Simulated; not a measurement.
# Si3Os: the cost of one run

Computed with an electronic-structure code (DFT PBE, scalar-relativistic, plane waves, PAW, unless a step's input says otherwise).

## (1) The system as given

It takes space group Fm-3m (No. 225, cubic). Conventional cell: a = 6.423 Å, b = 6.423 Å, c = 6.423 Å, α = 90.00°, β = 90.00°, γ = 90.00°. Si (site symmetry m-3m) is surrounded by 8 Si at 2.78 Å. Si (site symmetry -43m) is surrounded by 4 Si at 2.78 Å and 4 Os at 2.78 Å. Os (site symmetry m-3m) is surrounded by 8 Si at 2.78 Å.

As a file:

```cif
data_structure
_symmetry_space_group_name_H-M 'P 1'
_symmetry_Int_Tables_number 1
_cell_length_a 4.5417
_cell_length_b 4.5417
_cell_length_c 4.5417
_cell_angle_alpha 60.000
_cell_angle_beta 60.000
_cell_angle_gamma 60.000
_cell_volume 66.24
loop_
_atom_site_label
_atom_site_type_symbol
_atom_site_fract_x
_atom_site_fract_y
_atom_site_fract_z
_atom_site_occupancy
Si1 Si 0.50000 0.50000 0.50000 1
Si2 Si 0.25000 0.25000 0.25000 1
Si3 Si 0.75000 0.75000 0.75000 1
Os1 Os 0.00000 0.00000 0.00000 1
```

This is candidate A: BiF3 (D0_3) type (Fm-3m, No. 225).

(A quick probe on a coarse mesh, which set the mesh and smearing, is not shown.)

## (3) Rough relaxation on the coarse mesh (candidate A)

input.yaml

```yaml
crystal:
  lattice:
    - [0.0, 3.2114490742, 3.2114490742]
    - [3.2114490742, 0.0, 3.2114490742]
    - [3.2114490742, 3.2114490742, 0.0]
  atoms:
    - { symbol: Si, position: [0.5, 0.5, 0.5] }
    - { symbol: Si, position: [0.25, 0.25, 0.25] }
    - { symbol: Si, position: [0.75, 0.75, 0.75] }
    - { symbol: Os, position: [0.0, 0.0, 0.0] }
basis:
  ecutwfc: 420
kpoints:
  mp_grid: { grid: [6, 6, 6] }
hamiltonian:
  xc: pbe
scf:
  occupations: { method: gaussian, width: 0.1 }
  lower_state_search: "off"
output:
  forces: true
  stress: true
  eigenvalues: true
relax:
  adjacent_minimum: "off"
  f_tol: 0.04
  max_steps: 70
  cell: { stress_tol: 0.4 }
```

Launch:

```console
$ dft run input.yaml --threads 1 --pin off --max-ram 2560MiB --backend cpu --events-out ev --progress --plain --runs-dir out
```

What time and memory should one allow on 1 thread of AMD EPYC 7B13 (Zen 3), shared host?

About 4.7 s, with a peak of 0.4 GiB.
